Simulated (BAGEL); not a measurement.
# One shape, several levels: [GaF4]− (SMILES [F][Ga-]([F])([F])[F])

Aim: a comparison of 6 runs (HF/STO-3G, HF/6-31G*, HF/def2-SVP, B3LYP/6-31G*, B3LYP/def2-SVP, RI-MP2/def2-SVP) of [GaF4]−. 

The results are computed with BAGEL 1.2.2.

14 further runs of the same task are left out: 12 that didn't finish, 2 set aside as unsound or not needed.

### 1 The system as given

[GaF4]− has 5 atoms, charge -1, and is taken as a singlet. As SMILES, `[F][Ga-]([F])([F])[F]`. Geometry: a GFN2-xTB relaxation, a rough one for these elements and not checked as a minimum.

Bond lengths: F1–Ga2 1.764 Å, Ga2–F3 1.765 Å, Ga2–F4 1.765 Å, Ga2–F5 1.765 Å. Angles: F1–Ga2–F3 109.5°, F1–Ga2–F4 109.4°, F1–Ga2–F5 109.5°, F3–Ga2–F4 109.6°, F3–Ga2–F5 109.3°, F4–Ga2–F5 109.5°.

### 2 A single-point energy at HF/STO-3G (density fitting with qzvpp-jkfit) (run 1)

Input file input.json:

```json
{ "bagel" : [

{
  "title" : "molecule",
  "basis" : "sto-3g",
  "df_basis" : "qzvpp-jkfit",
  "angstrom" : true,
  "geometry" : [
    { "atom" : "F", "xyz" : [      -0.602300,       0.055290,       1.657660 ] },
    { "atom" : "Ga", "xyz" : [      -0.000050,      -0.000060,       0.000080 ] },
    { "atom" : "F", "xyz" : [       1.382390,      -1.093380,      -0.088780 ] },
    { "atom" : "F", "xyz" : [      -1.280200,      -0.578350,      -1.068210 ] },
    { "atom" : "F", "xyz" : [       0.500160,       1.616510,      -0.500750 ] }
  ]
},

{
  "title" : "hf",
  "charge" : -1
},

{
  "title" : "print",
  "file" : "orbitals.molden",
  "orbitals" : true
}

]}
```

Command:

```bash
BAGEL_NUM_THREADS=1 BAGEL input.json > input.out
```

The log of the run:

```text
* using 1 threads per process

  ===============================================================
  ===============================================================

  *** Geometry ***

  { "atom" : "F", "xyz" : [     -1.138182,      0.104483,      3.132523 ] },
  { "atom" : "Ga", "xyz" : [     -0.000094,     -0.000113,      0.000151 ] },
  { "atom" : "F", "xyz" : [      2.612338,     -2.066189,     -0.167770 ] },
  { "atom" : "F", "xyz" : [     -2.419227,     -1.092923,     -2.018624 ] },
  { "atom" : "F", "xyz" : [      0.945165,      3.054761,     -0.946280 ] },

  Number of auxiliary basis functions:      574

  Since a DF basis is specified, we compute 2- and 3-index integrals:
    o Being stored without compression. Storage requirement is 0.007 GB

  Number of basis functions:       38
  Number of electrons      :       67

    * METHOD: MOLECULE                             0.26

  *** RHF ***

  === Nuclear Repulsion ===
   423.9000727025

      * DIIS with orbital gradients will be used.

  === RHF iteration (sto-3g) ===
      0      -2292.83272553          0.01433070           0.05
      1      -2292.95523289          0.00233349           0.05
      2      -2292.96198976          0.00103881           0.05
      3      -2292.96353238          0.00013016           0.05
      4      -2292.96354550          0.00001904           0.05
      5      -2292.96354577          0.00000434           0.05
      6      -2292.96354578          0.00000061           0.05
      7      -2292.96354578          0.00000015           0.05
      8      -2292.96354578          0.00000006           0.05
      9      -2292.96354578          0.00000001           0.05
     10      -2292.96354578          0.00000000           0.05
    * SCF iteration converged.

    * Permanent dipole moment:
           (    0.000168,     0.000209,    -0.000268) a.u.

    * METHOD: HF                                   0.68

    * METHOD: PRINT                                0.00

  ===============================================================
```

It took 1.1 s on 1 thread of Arm Neoverse V1, shared host.

### 3 The energy at HF/6-31G(d) (density fitting with qzvpp-jkfit, spherical functions) (run 2)

Input file hf.json:

```json
{ "bagel" : [

{
  "title" : "molecule",
  "basis" : "6-31gs.json",
  "df_basis" : "qzvpp-jkfit",
  "angstrom" : true,
  "geometry" : [
    { "atom" : "F", "xyz" : [      -0.602300,       0.055290,       1.657660 ] },
    { "atom" : "Ga", "xyz" : [      -0.000050,      -0.000060,       0.000080 ] },
    { "atom" : "F", "xyz" : [       1.382390,      -1.093380,      -0.088780 ] },
    { "atom" : "F", "xyz" : [      -1.280200,      -0.578350,      -1.068210 ] },
    { "atom" : "F", "xyz" : [       0.500160,       1.616510,      -0.500750 ] }
  ]
},

{
  "title" : "hf",
  "charge" : -1
},

{
  "title" : "print",
  "file" : "orbitals.molden",
  "orbitals" : true
}

]}
```

The basis set 6-31G* is read from a file made from the Basis Set Exchange's data (not shown).

Command:

```bash
BAGEL_NUM_THREADS=1 BAGEL hf.json > hf.out
```

The log of the run:

```text
* using 1 threads per process

  ===============================================================
  ===============================================================

  *** Geometry ***

  { "atom" : "F", "xyz" : [     -1.138182,      0.104483,      3.132523 ] },
  { "atom" : "Ga", "xyz" : [     -0.000094,     -0.000113,      0.000151 ] },
  { "atom" : "F", "xyz" : [      2.612338,     -2.066189,     -0.167770 ] },
  { "atom" : "F", "xyz" : [     -2.419227,     -1.092923,     -2.018624 ] },
  { "atom" : "F", "xyz" : [      0.945165,      3.054761,     -0.946280 ] },

  Number of auxiliary basis functions:      574

  Since a DF basis is specified, we compute 2- and 3-index integrals:
    o Being stored without compression. Storage requirement is 0.036 GB

  Number of basis functions:       88
  Number of electrons      :       67

    * METHOD: MOLECULE                             0.37

  *** RHF ***

  === Nuclear Repulsion ===
   423.9000727025

      * DIIS with orbital gradients will be used.

  === RHF iteration (6-31gs.json) ===
      0      -2320.54482163          0.02685722           0.14
      1      -2320.79834942          0.01791349           0.13
      2      -2320.97167066          0.00092186           0.13
      3      -2320.97205298          0.00032632           0.13
      4      -2320.97211635          0.00002863           0.13
      5      -2320.97211732          0.00000604           0.13
      6      -2320.97211737          0.00000148           0.13
      7      -2320.97211738          0.00000031           0.14
      8      -2320.97211738          0.00000011           0.14
      9      -2320.97211738          0.00000003           0.14
     10      -2320.97211738          0.00000001           0.14
    * SCF iteration converged.

    * Permanent dipole moment:
           (    0.000298,     0.000299,    -0.000559) a.u.

    * METHOD: HF                                   1.75

    * METHOD: PRINT                                0.02

  ===============================================================
```

Wall time 2.3 s (1 thread of Arm Neoverse V1, shared host); peak memory 0.15 GiB.

### 4 A single-point energy at HF/def2-SVP (density fitting with qzvpp-jkfit) (run 3)

Input file input.json:

```json
{ "bagel" : [

{
  "title" : "molecule",
  "basis" : "svp",
  "df_basis" : "qzvpp-jkfit",
  "angstrom" : "true",
  "geometry" : [
    { "atom" : "F", "xyz" : [   -0.602300,    0.055290,    1.657660 ] },
    { "atom" : "Ga", "xyz" : [   -0.000050,   -0.000060,    0.000080 ] },
    { "atom" : "F", "xyz" : [    1.382390,   -1.093380,   -0.088780 ] },
    { "atom" : "F", "xyz" : [   -1.280200,   -0.578350,   -1.068210 ] },
    { "atom" : "F", "xyz" : [    0.500160,    1.616510,   -0.500750 ] }
  ]
},
{
  "title" : "hf",
  "charge" : -1
},
{
  "title" : "print",
  "file" : "orbitals.molden",
  "orbitals" : "true"
}

]}
```

Command:

```bash
BAGEL_NUM_THREADS=1 BAGEL input.json > input.out
```

The log of the run:

```text
* using 1 threads per process

  ===============================================================
  ===============================================================

  *** Geometry ***

  { "atom" : "F", "xyz" : [     -1.138182,      0.104483,      3.132523 ] },
  { "atom" : "Ga", "xyz" : [     -0.000094,     -0.000113,      0.000151 ] },
  { "atom" : "F", "xyz" : [      2.612338,     -2.066189,     -0.167770 ] },
  { "atom" : "F", "xyz" : [     -2.419227,     -1.092923,     -2.018624 ] },
  { "atom" : "F", "xyz" : [      0.945165,      3.054761,     -0.946280 ] },

  Number of auxiliary basis functions:      574

  Since a DF basis is specified, we compute 2- and 3-index integrals:
    o Being stored without compression. Storage requirement is 0.036 GB

  Number of basis functions:       88
  Number of electrons      :       67

    * METHOD: MOLECULE                             0.33

  *** RHF ***

  === Nuclear Repulsion ===
   423.9000727025

      * DIIS with orbital gradients will be used.

  === RHF iteration (svp) ===
      0      -2320.28219246          0.02600214           0.14
      1      -2320.52934836          0.01736636           0.13
      2      -2320.69702591          0.00081596           0.13
      3      -2320.69739417          0.00029262           0.14
      4      -2320.69745389          0.00001976           0.13
      5      -2320.69745453          0.00000367           0.13
      6      -2320.69745455          0.00000063           0.13
      7      -2320.69745455          0.00000018           0.13
      8      -2320.69745455          0.00000005           0.13
      9      -2320.69745455          0.00000001           0.13
    * SCF iteration converged.

    * Permanent dipole moment:
           (    0.000307,     0.000316,    -0.000564) a.u.

    * METHOD: HF                                   1.59

    * METHOD: PRINT                                0.02

  ===============================================================
```

Run time: 2.1 s. Hardware: 1 thread of Arm Neoverse V1, shared host; peak memory 0.15 GiB.

Runs 4 to 5 aren't shown in full; the table further down has their settings and results.

### 5 The energy at RI-MP2/def2-SVP (density fitting with qzvpp-jkfit) (run 6)

Input file mp2.json:

```json
{ "bagel": [

{
  "title": "molecule",
  "basis": "svp",
  "df_basis": "qzvpp-jkfit",
  "angstrom": "true",
  "geometry": [
    { "atom": "F", "xyz": [   -0.602300,    0.055290,    1.657660 ] },
    { "atom": "Ga", "xyz": [   -0.000050,   -0.000060,    0.000080 ] },
    { "atom": "F", "xyz": [    1.382390,   -1.093380,   -0.088780 ] },
    { "atom": "F", "xyz": [   -1.280200,   -0.578350,   -1.068210 ] },
    { "atom": "F", "xyz": [    0.500160,    1.616510,   -0.500750 ] }
  ]
},
{
  "title": "hf",
  "charge": -1
},
{
  "title": "mp2",
  "charge": -1,
  "ncore": 13
}

]}
```

Command:

```bash
BAGEL_NUM_THREADS=1 BAGEL mp2.json > mp2.out
```

The log of the run:

```text
* using 1 threads per process

  ===============================================================
  ===============================================================

  *** Geometry ***

  { "atom" : "F", "xyz" : [     -1.138182,      0.104483,      3.132523 ] },
  { "atom" : "Ga", "xyz" : [     -0.000094,     -0.000113,      0.000151 ] },
  { "atom" : "F", "xyz" : [      2.612338,     -2.066189,     -0.167770 ] },
  { "atom" : "F", "xyz" : [     -2.419227,     -1.092923,     -2.018624 ] },
  { "atom" : "F", "xyz" : [      0.945165,      3.054761,     -0.946280 ] },

  Number of auxiliary basis functions:      574

  Since a DF basis is specified, we compute 2- and 3-index integrals:
    o Being stored without compression. Storage requirement is 0.036 GB

  Number of basis functions:       88
  Number of electrons      :       67

    * METHOD: MOLECULE                             0.33

  *** RHF ***

  === Nuclear Repulsion ===
   423.9000727025

      * DIIS with orbital gradients will be used.

  === RHF iteration (svp) ===
      0      -2320.28219246          0.02600214           0.15
      1      -2320.52934836          0.01736636           0.14
      2      -2320.69702591          0.00081596           0.14
      3      -2320.69739417          0.00029262           0.14
      4      -2320.69745389          0.00001976           0.13
      5      -2320.69745453          0.00000367           0.14
      6      -2320.69745455          0.00000063           0.14
      7      -2320.69745455          0.00000018           0.14
      8      -2320.69745455          0.00000005           0.13
      9      -2320.69745455          0.00000001           0.13
    * SCF iteration converged.

    * Permanent dipole moment:
           (    0.000307,     0.000316,    -0.000564) a.u.

    * METHOD: HF                                   1.63

  *** RHF ***

  === Nuclear Repulsion ===
   423.9000727025

      * DIIS with orbital gradients will be used.

  === RHF iteration (svp) ===
      0      -2320.69745455          0.00000000           0.14
    * SCF iteration converged.

    * Permanent dipole moment:
           (    0.000307,     0.000316,    -0.000564) a.u.

  === DF-MP2 calculation ===

    * freezing 13 orbitals
    * 3-index integral transformation done
    * assembly done

      MP2 correlation energy:   -0.9601416018      0.09

      MP2 total energy:       -2321.6575961516

    * METHOD: MP2                                  0.38

  ===============================================================
```

Wall time 2.5 s (1 thread of Arm Neoverse V1, shared host); peak memory 0.15 GiB.

### 6 Overview of the runs

```csv
run,level,frozen core orbitals,energy (Eh),HOMO energy (eV),LUMO energy (eV),HOMO–LUMO gap (eV),wall time
1,HF/STO-3G (density fitting with qzvpp-jkfit),–,-2292.963546,1.18,17.48,16.30,1.1 s
2,"HF/6-31G* (density fitting with qzvpp-jkfit, spherical functions)",–,-2320.972117,-10.39,8.12,18.51,2.3 s
3,HF/def2-SVP (density fitting with qzvpp-jkfit),–,-2320.697455,-10.66,8.63,19.30,2.1 s
4,"B3LYP/6-31G* (density fitting with qzvpp-jkfit, spherical functions)",–,-2324.233408,-4.25,4.89,9.14,11 s
5,B3LYP/def2-SVP (density fitting with qzvpp-jkfit),–,-2323.975165,-4.38,5.24,9.62,9.9 s
6,RI-MP2/def2-SVP (density fitting with qzvpp-jkfit),13,-2321.657596,–,–,–,2.5 s
```

### 7 What came out

| quantity | value |
| --- | --- |
| run 6: total energy | -2321.65760 Eh |
| run 6: correlation energy (13 core orbitals frozen) | -960.1 mEh |

What this shows: Over runs 1, 2, 3, 4, 5 the HOMO–LUMO gap runs from 9.14 eV (B3LYP/6-31G*) to 19.30 eV (HF/def2-SVP). The two ends differ in method and basis. The empty levels of an anion lie above zero and hang on the basis. In run 1 the basis is minimal, so the values are rough. All runs together took 29 s, the longest 11 s.
